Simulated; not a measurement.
# H4N2Si2: relaxing the atoms, batch in weak fields and harmonic vibrations, part 3 of 3

Aim: for H4N2Si2, 6 runs in a chain (relaxing the atoms, batch in weak fields and harmonic vibrations).

DFT wB97X-V, Gaussian basis cc-pV(T+d)Z, and further levels as typed in the inputs. The steps go on from the part before.

## 7. Batch in weak fields

It takes final geometries of earlier steps.

input.yaml

```yaml
hamiltonian:
  xc: { name: B2PLYP }
batch:
  members: [f0p.yaml, f0m.yaml, f1p.yaml, f1m.yaml, f2p.yaml, f2m.yaml]
output:
  forces: true
scf:
  lower_state_search: "off"
# f0m.yaml, one of 6 members:
crystal:
  periodic: [false, false, false]
  atoms:
    - { symbol: Si, position_ang: [1.3294996, -0.0024611, 0.0089756] }
    - { symbol: Si, position_ang: [-1.32501208, 0.00707427, 0.00428335] }
    - { symbol: "N", position_ang: [0.00447982, 0.93189035, 0.6308383] }
    - { symbol: "N", position_ang: [-0.00220254, -0.93175494, 0.62410468] }
    - { symbol: H, position_ang: [2.5740418, -0.00974225, 0.78829212] }
    - { symbol: H, position_ang: [1.61009598, 0.00176377, -1.43957747] }
    - { symbol: H, position_ang: [-2.5723176, 0.00876358, 0.77920343] }
    - { symbol: H, position_ang: [-1.60047198, 0.01329032, -1.44525] }
basis:
  gaussian:
    orbitals: "cc-pV(T+d)Z.json"
    point_charges:
      - { charge: 2.500062, position_ang: [60.002264, 0.002353, -0.006141] }
      - { charge: -2.500062, position_ang: [-59.997736, 0.002353, -0.006141] }
```

What it wrote (excerpt; [...] marks lines left out):

```text
Warning: RAYON_NUM_THREADS=4 ignored (pool sized by the plan → 4); use --threads N
[...]
Functional definition: B2PLYP
[...]
Member 2: Total energy: -18791.91767390 eV, -690.5902368965 hartree
Member 2: Atom 0 at     1.329500    -0.002461     0.008976 Å, force     0.000083     0.014984     0.000373 eV/Å
Member 2: Atom 1 at    -1.325012     0.007074     0.004283 Å, force    -0.000261     0.015011     0.000381 eV/Å
[...]
Member 5: Atom 5 at     1.610096     0.001764    -1.439577 Å, force    -0.000046    -0.000005     0.005445 eV/Å
Member 5: Atom 6 at    -2.572318     0.008764     0.779203 Å, force    -0.000283    -0.000026     0.004366 eV/Å
Member 5: Atom 7 at    -1.600472     0.013290    -1.445250 Å, force     0.000105    -0.000006     0.005474 eV/Å
Member 5: Dipole moment:     0.000674     0.001372    -0.390371 e Å
Member 5: Checks for a lower state left out: starts, cluster_reference, orbital_swaps, neighbouring_geometries, increment
```

Run time: 1.7 min. Hardware: 4 threads of Arm Neoverse N1, shared host; peak memory 1.7 GiB.

## 8. Harmonic vibrations

It takes the final geometry of step 7.

Changes to input.yaml since step 7:

```diff
@@ -1,10 +1 @@
-hamiltonian:
-  xc: { name: B2PLYP }
-batch:
-  members: [f0p.yaml, f0m.yaml, f1p.yaml, f1m.yaml, f2p.yaml, f2m.yaml]
-output:
-  forces: true
-scf:
-  lower_state_search: "off"
-# f0m.yaml, one of 6 members:
 crystal:
@@ -21,6 +12,5 @@
 basis:
-  gaussian:
-    orbitals: "cc-pV(T+d)Z.json"
-    point_charges:
-      - { charge: 2.500062, position_ang: [60.002264, 0.002353, -0.006141] }
-      - { charge: -2.500062, position_ang: [-59.997736, 0.002353, -0.006141] }
+  gaussian: { orbitals: "cc-pV(T+d)Z.json" }
+hamiltonian:
+  xc: { name: B2PLYP }
+phonons: {}
```

Started as:

```bash
dft run input.yaml --threads 4 --pin off --max-ram 8192MiB --backend cpu --events-out ev --progress --plain --runs-dir out
```

What it wrote (excerpt; [...] marks lines left out):

```text
Warning: RAYON_NUM_THREADS=4 ignored (pool sized by the plan → 4); use --threads N
[...]
[... 1 set-up line as earlier in the session ...]
[...]
1350 factors; integrals over basis functions are off by at most 3.4e-4 eV
[...]
mean field -18785.91223173 eV, -690.3695409675 hartree, gradient 5.3e-6 eV, S^2 0.000000; 0 other end points of the search recorded, 0 dependent functions left out
[...]
1350 factors; integrals over basis functions are off by at most 3.4e-4 eV
mean field -18785.90993558 eV, -690.3694565854 hartree, gradient 2.5e-6 eV, S^2 0.000000; 0 other end points of the search recorded, 0 dependent functions left out
12 core orbitals not correlated: weight in the atoms' cores, before any rotation towards them, 1.000 or more for the frozen orbitals, at most 0.000 for the correlated occupied ones
reference -18785.91010218 eV, -690.3694627078 hartree; 11, 11 occupied and 171, 171 virtual orbitals, 1350 factors
```

## 9. More of the same log: b2plyp-vib

Output, continued (excerpt; [...] marks lines left out):

```text
second order -22.24968832 eV of doubles, -0.00000000 eV of singles
[...]
1350 factors; integrals over basis functions are off by at most 3.4e-4 eV
[...]
mean field -18785.91441628 eV, -690.3696212482 hartree, gradient 2.5e-6 eV, S^2 0.000000; 0 other end points of the search recorded, 0 dependent functions left out
[...]
mean field -18785.91222624 eV, -690.3695407655 hartree, gradient 2.6e-6 eV, S^2 0.000000; 0 other end points of the search recorded, 0 dependent functions left out
12 core orbitals not correlated: weight in the atoms' cores, before any rotation towards them, 1.000 or more for the frozen orbitals, at most 0.000 for the correlated occupied ones
reference -18785.91239284 eV, -690.3695468880 hartree; 11, 11 occupied and 171, 171 virtual orbitals, 1350 factors
second order -22.24139276 eV of doubles, -0.00000000 eV of singles
```

## 10. The log goes on: b2plyp-vib

The log, continued (excerpt; [...] marks lines left out):

```text
[...]
1350 factors; integrals over basis functions are off by at most 3.4e-4 eV
mean field -18785.91222695 eV, -690.3695407917 hartree, gradient 2.6e-6 eV, S^2 0.000000; 0 other end points of the search recorded, 0 dependent functions left out
12 core orbitals not correlated: weight in the atoms' cores, before any rotation towards them, 1.000 or more for the frozen orbitals, at most 0.000 for the correlated occupied ones
[...]
Atom 5 at     1.610096     0.001764    -1.439577 Å, force     0.000002     0.000006    -0.000237 eV/Å
Atom 6 at    -2.572318     0.008764     0.779203 Å, force     0.000067    -0.000021    -0.000127 eV/Å
Atom 7 at    -1.600472     0.013290    -1.445250 Å, force     0.000056     0.000005    -0.000213 eV/Å
Dipole moment:     0.000681     0.001368    -0.379370 e Å
Vibrations: 205.09 446.44 510.18 538.69 659.61 670.72 700.79 712.14 838.65 838.80 846.23 949.36 1012.15 1036.19 2251.10 2261.07 2299.76 2302.81 cm⁻¹, zero-point energy 1.182797 eV
```

It took 12 min on 4 threads of Arm Neoverse N1, shared host; peak memory 0.7 GiB.

Harmonic frequencies from the force constants, with rigid motions projected out (i: imaginary):

```tsv
mode	cm⁻¹	IR (km/mol)
1	205	5.0
2	447	4.8
3	510	0.0
4	539	3.6
5	660	1.5
6	671	17.9
7	701	85.7
8	713	0.0
9	839	0.0
10	839	12.4
11	847	132.1
12	950	174.1
13	1012	310.3
14	1036	25.6
15	2251	40.1
16	2261	179.9
17	2300	165.4
18	2303	49.4
```

## 11. The runs side by side

This closing draws on all 3 parts.

```
step                                level  energy above the lowest (eV)  charge  2S+1 typed  ⟨S²⟩  dipole (D)     time
   2  wB97X-V, Gaussian basis cc-pV(T+d)Z                         0.000       0           1  0.00        1.99  2.3 min
   4  wB97X-V, Gaussian basis cc-pV(T+d)Z                         0.000       0           1  0.00        1.99    5 min
   6   B2PLYP, Gaussian basis cc-pV(T+d)Z                         0.000       0           1  0.00        1.82  3.1 min
   8   B2PLYP, Gaussian basis cc-pV(T+d)Z                         0.000       0           1  0.00        1.82   12 min
```

Energies compare only among runs of one formula, size, charge, level and basis; each such set counts from its lowest member.

```
                     quantity             value
 mean polarisability (step 3)           8.47 Å³
harmonic frequencies (step 4)  212 to 2301 cm⁻¹
   zero-point energy (step 4)          1.194 eV
 mean polarisability (step 7)           8.57 Å³
harmonic frequencies (step 8)  205 to 2303 cm⁻¹
   zero-point energy (step 8)          1.183 eV
```

What this shows: In step 4 all modes are real: a minimum. In step 8 all modes are real: a minimum.
